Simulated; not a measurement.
# WAu (F-43m): relaxation of cell and atoms with revPBE+D4

Aim: the relaxation of cell and atoms of WAu with revPBE+D4.

Everything below comes from runs of the program. Logs are shortened: lines on timing, memory, paths and dates and some standing lists are left out, and cuts for length are marked.

**1. Starting point**

Symmetry: F-43m, No. 216, cubic system. Conventional cell: a = 5.496 Å, b = 5.496 Å, c = 5.496 Å, α = 90.00°, β = 90.00°, γ = 90.00°. W (site symmetry -43m) is surrounded by 4 Au at 2.38 Å. Au (site symmetry -43m) has 4 W at 2.38 Å as nearest neighbours.

The cell was built by a generator and needn't be a form met in nature.

**2. Relaxation of cell and atoms, revPBE+D4**

input.yaml

```yaml
crystal:
  lattice:
    - [0.0, 2.74797926, 2.74797926]
    - [2.74797926, 0.0, 2.74797926]
    - [2.74797926, 2.74797926, 0.0]
  atoms:
    - { symbol: W, position: [0.0, 0.0, 0.0] }
    - { symbol: Au, position: [0.75, 0.75, 0.75] }
hamiltonian:
  xc: revpbe
  pseudopotentials: { kind: paw }
  dispersion: d4
kpoints:
  mp_grid: { grid: [8, 8, 8] }
scf:
  occupations: { method: fermi_dirac, width: 0.05 }
output:
  forces: true
  stress: true
  eigenvalues: true
relax:
  f_tol: 0.01
  max_steps: 40
  cell: { stress_tol: 0.05 }
```

Potentials or basis: built-in PAW.

Started as:

```
dft run input.yaml --threads 2 --pin off --max-ram 5632MiB --backend cpu --events-out ev --progress --plain --runs-dir out
```

What it wrote:

```text
Warning: RAYON_NUM_THREADS=2 ignored (pool sized by the plan → 2); use --threads N
Engine: dft, aarch64-unknown-linux-gnu
Pseudopotentials: kind: paw
Pseudopotential: W, paw, valence charge 14, recommended cutoff 420 eV (normal), W.paw
Pseudopotential: Au, paw, valence charge 19, recommended cutoff 420 eV (normal), Au.paw
Functional definition: revPBE
  parameter kappa = 1.245
  parameter beta = 0.06672455060314922
  exchange = pbe_x(kappa = kappa, mu = beta*pi^2/3)
  correlation = pbe_c(beta = beta)
Crystal: 2 atoms, lattice volume = 41.502 Å³
Basis set: ecut = 420 eV, 869 PW (Γ), exchange–correlation on 54×54×54 points (8 copies of the dense FFT grid, shifted against one another)
Bands: 21, of which v1, the nominal top of the filled ones, is band 17 counted from 1 (16 counted from 0)
Symmetry: 24 space group operations
Space group: F-43m (ITA 216), of the structure as read, at distance tolerance 3.5e-5 Å
k-points: 29 of 512 (time reversal used)
Non-local potential: W, projectors of the file, l = 0: 3, l = 1: 2, l = 2: 2, l = 3: 1
Non-local potential: Au, projectors of the file, l = 0: 3, l = 1: 2, l = 2: 2, l = 3: 1
PAW form: soft (Blöchl's): semilocal exchange-correlation on the pseudo side does not see the compensation charge
PAW frozen core: W, regenerated for the run's functional, and the local potential with it (the file was generated under x = pbe(κ = 0.804, μ = 0.2195149727645171), c = pbe(β = 0.06672455060314922))
PAW frozen core: Au, regenerated for the run's functional, and the local potential with it (the file was generated under x = pbe(κ = 0.804, μ = 0.2195149727645171), c = pbe(β = 0.06672455060314922))
PAW one-centre angular grid: W, 590 points (default); XC on 64 Gauss nodes
PAW one-centre angular grid: Au, 590 points (default); XC on 64 Gauss nodes
Initial density: superposition of atomic densities (neutral atoms: chi_scale 0, normalization atom), corrected by the library's trained network
Initial wavefunctions: pseudopotential atomic-orbital guess
Functional: x = revpbe(κ = 1.245, μ = 0.2195149727645171), c = pbe(β = 0.06672455060314922)
SCF iter   1: F=—  HF=-23550.721773 eV  |F-HF|=—  |Δ(HF+E_count)|=         —  Δρ=9.87e-3  dr2=5.93e-2  ethr=1.77e-3  ⟨swp⟩=5.9  Hψ=2709  notcnv=0
preconditioner: auto → Kerker (q_TF=auto, 2.626 Å⁻¹)  [metal: Δε(μ)=0.091 eV  Ē_g=8.046 eV  σ=0.050 eV  W_gap=0.42  n_scr=14 (ndim 8)  ℏωp=23.8 eV  f_vac=0.000  D(μ)=1.85/eV (n_scr^D=14)]
SCF iter   2: F=—  HF=-23550.711162 eV  |F-HF|=—  |Δ(HF+E_count)|=   1.06e-2  Δρ=3.63e-3  dr2=6.14e-3  ethr=1.80e-4  ⟨swp⟩=2.0  Hψ=965  notcnv=0  defer=1
SCF iter   3: F=—  HF=-23550.710218 eV  |F-HF|=—  |Δ(HF+E_count)|=   9.44e-4  Δρ=1.36e-3  dr2=1.02e-3  ethr=1.86e-5  ⟨swp⟩=2.2  Hψ=734  notcnv=0  defer=1
SCF iter   4: F=—  HF=-23550.710139 eV  |F-HF|=—  |Δ(HF+E_count)|=   7.93e-5  Δρ=4.36e-4  dr2=1.32e-4  ethr=3.08e-6  ⟨swp⟩=2.7  Hψ=850  notcnv=0  defer=1
SCF iter   5: F=—  HF=-23550.710137 eV  |F-HF|=—  |Δ(HF+E_count)|=   2.23e-6  Δρ=1.28e-4  dr2=8.85e-6  ethr=4.01e-7  ⟨swp⟩=2.4  Hψ=801  notcnv=0  defer=1
[... 51 lines left out ...]
the search or the solves at the SCF's close seem to have found levels that the self-consistency loop had missed (the run counts 1). By its estimate they hold under 1e-12 electrons; where the run keeps them, the occupations were computed again with them
SCF 5 converged in 9 iterations: F = -23551.178550 eV  dr2 = 1.46e-12
relax step   5: F+E_penalty+E_count = -23551.17854959 eV  Δ(F+E_penalty+E_count) = -2.316e-3 eV  max|allowed force component| = 1.480e-16 eV/Å  Δτ_max = 0.0000 Å  P = +0.000 GPa  Ω = 47.778 Å³  stress off target by 7.64e-6 GPa  SCF on the basis re-selected at this cell (its energy is not comparable with the rows above)  (9 SCF iters)
basis re-selected at this cell: Δ(F+E_penalty+E_count) = -2.316e-3 eV, ΔP = -0.000 GPa vs the last step (what re-selecting the basis moved, of the pressure what is left beyond the Pulay correction that the steps carried, after the strain that the cell walked since its last selection, with what the two solves' SCF thresholds leave and, on support functions, any second-order correction that the steps lacked; it is no measure of the basis error at this ecutwfc). The dense FFT grid was sized anew with the basis: this SCF ran on 30×30×30 points, the steps before it on 27×27×27, so part of this shift can come from that change (see relax.cell in the input reference). This SCF's stress stands 7.64e-6 GPa from its target on what of the cell is left free (relax.cell.stress_tol is 5.00e-2 GPa) and its largest allowed force component is 1.48e-16 eV/Å (relax.f_tol is 1.00e-2 eV/Å): within both
SCF converged after 9 iterations
Free energy (F): -23551.178550 eV
Harris-Foulkes:  -23551.178550 eV  (|F-HF|=3.64e-12)
Internal energy: -23551.159891 eV  (E = F + TS)
E sigma→0 (E₀):  -23551.169220 eV
Entropy (-TS):   -0.018659 eV (-9.330 meV/atom)
Fermi energy:    13.710248 eV
--- Per-component energies (eV) ---
  E_band       = -565.616570
  E_kinetic    = 1049.741244
  E_local      = -3638.219779  (includes V_loc(G=0)·N_el)
  E_nonlocal   = 70.267085
  E_hartree    = 1472.656195
  E_xc         = -493.176210
  E_vxc        = -510.965179  (∫ρ·V_xc dr)
  E_paw        = -18285.313176  (= ΣΔE_a)
  E_vpaw       = -481.753625  (= ΣTr[D̂ρ^β])
  E_aug_tail   = 0.001338  (compensation charges beyond the density's cutoff)
  E_ewald      = -3725.347810
  E_disp       = -1.722100  (pairwise vdW)
  E_core_change = -0.046679  (= ΣΔE_core)
  E_smearing   = -0.018659  (= −TS)
  E_closure    = 0.000000  (closes the sum)
  Σ components = -23551.178550   (vs F -23551.178550, Δ=0.00e0)
--- Forces (eV/Å), atoms counted from 1 ---
  atom   1  W     -0.00000000     0.00000000     0.00000000
  atom   2  Au     0.00000000    -0.00000000    -0.00000000
  max |Σ_I F_I| component: 9.25e-17 eV/Å
--- Stress (GPa, compression-positive) ---
        0.000008      -0.000000      -0.000000
       -0.000000       0.000008      -0.000000
       -0.000000      -0.000000       0.000008
  P = ⅓ Tr σ = 0.0000 GPa (0.000 kbar)
--- Band table (eV; the first three rows and the last of 29) ---
  k-point 0: bands = ["-93.3770", "-60.5074", "-44.7706", "-44.7706", "-44.7706", "-24.7579", "-24.7579", "-24.7579", "6.0304", "7.8217", "7.8217", "7.9539", "7.9539", "7.9539", "12.9543", "12.9543", "12.9543", "15.3277", "15.3277", "22.2432", "24.9305"]
  k-point 1: bands = ["-93.3770", "-60.5075", "-44.7707", "-44.7707", "-44.7703", "-24.7601", "-24.7575", "-24.7575", "6.2693", "7.7225", "7.7225", "7.9299", "8.0796", "8.0796", "12.7051", "13.0131", "13.0131", "15.2798", "15.2798", "22.1262", "22.9435"]
  k-point 2: bands = ["-93.3770", "-60.5078", "-44.7710", "-44.7710", "-44.7696", "-24.7656", "-24.7568", "-24.7568", "6.8669", "7.6795", "7.6795", "7.9370", "8.1721", "8.1721", "12.2015", "13.1757", "13.1757", "15.1894", "15.1894", "19.3868", "22.6830"]
  k-point 28: bands = ["-93.3770", "-60.5084", "-44.7731", "-44.7725", "-44.7658", "-24.7746", "-24.7598", "-24.7538", "7.3594", "7.4160", "7.7023", "8.3524", "8.3560", "9.5996", "12.1991", "12.6000", "14.7302", "15.3691", "15.7043", "16.0771", "16.3579"]
--- Relaxed structure (4 steps of the walk, 4 accepted, 1 SCFs on fresh bases) ---
  F+E_penalty+E_count = -23551.17854959 eV   max|allowed force component| = 1.480e-16 eV/Å   (the final SCF, on the basis selected at the relaxed cell)
  cell:  # Å, volume = 47.7780 Å³
    - [4.076297626316467e-34, 2.8800449230754035, 2.8800449230754035]
    - [2.8800449230754035, -1.5286116098686778e-34, 2.8800449230754035]
    - [2.8800449230754035, 2.8800449230754035, 7.999734091646076e-33]
  atoms:
    - { symbol: W, position: [-1.0045561941231818e-33, 1.2381739136867126e-33, 4.905972110834144e-34] }
    - { symbol: Au, position: [0.7499999999999999, 0.7499999999999999, 0.7499999999999999] }
```

It took 7.5 s on 2 threads of Arm Neoverse V2, shared host; peak memory 0.32 GiB.

What came out:

| Quantity | Value |
| --- | --- |
| Free energy | -23551.1785 eV |
| Relaxed volume | 23.89 Å³/atom |
| Relaxed cell | a = 4.073 Å, b = 4.073 Å, c = 4.073 Å, α = 60.00°, β = 60.00°, γ = 60.00° |
| Space group after relaxing (to 0.05 Å) | F-43m (No. 216) |
| Energy gained by relaxing | 234.2 meV/atom |
| Ionic steps | 5 |
| Pressure after relaxing | 0.0 GPa |
| Band gap on the k mesh | none (metal or under the smearing width) |

The path:
```
step  energy change (eV)  largest force (eV/Å)  volume (Å³)
   1              0.0000                0.0000        41.50
   2             -0.4660                0.0000        47.87
   3             -0.4661                0.0000        47.80
   4             -0.4661                0.0000        47.78
   5             -0.4684                0.0000        47.78
```

Final structure:
```xyz
2
Lattice="0.0000 2.8800 2.8800 2.8800 0.0000 2.8800 2.8800 2.8800 0.0000" Properties=species:S:1:pos:R:3 pbc="T T T"
W     0.0000    0.0000    0.0000
Au    4.3201    4.3201    4.3201
```

Levels at points of the mesh, in eV from the Fermi level:
```tsv
k point	band 14	band 15	band 16	band 17	band 18	band 19	band 20	band 21
(0.00, 0.00, 0.00)	-5.76	-0.76	-0.76	-0.76	1.62	1.62	8.53	11.22
(0.00, 0.00, -0.50)	-5.07	-1.89	-0.26	-0.26	1.43	1.43	2.10	7.97
(0.00, -0.50, -0.50)	-4.04	-2.82	0.38	1.29	1.54	1.54	2.87	3.44
```

Caveat: the volume moved by over 15 %; the plane-wave basis is chosen anew once the cell has moved, so the energies of steps on either side of that aren't comparable; pairwise dispersion overbinds metals, which lowers pressure and volume; the PAW data sets come from PBE, with cores solved anew for the run's functional, which leaves a small shift of forces and pressure.
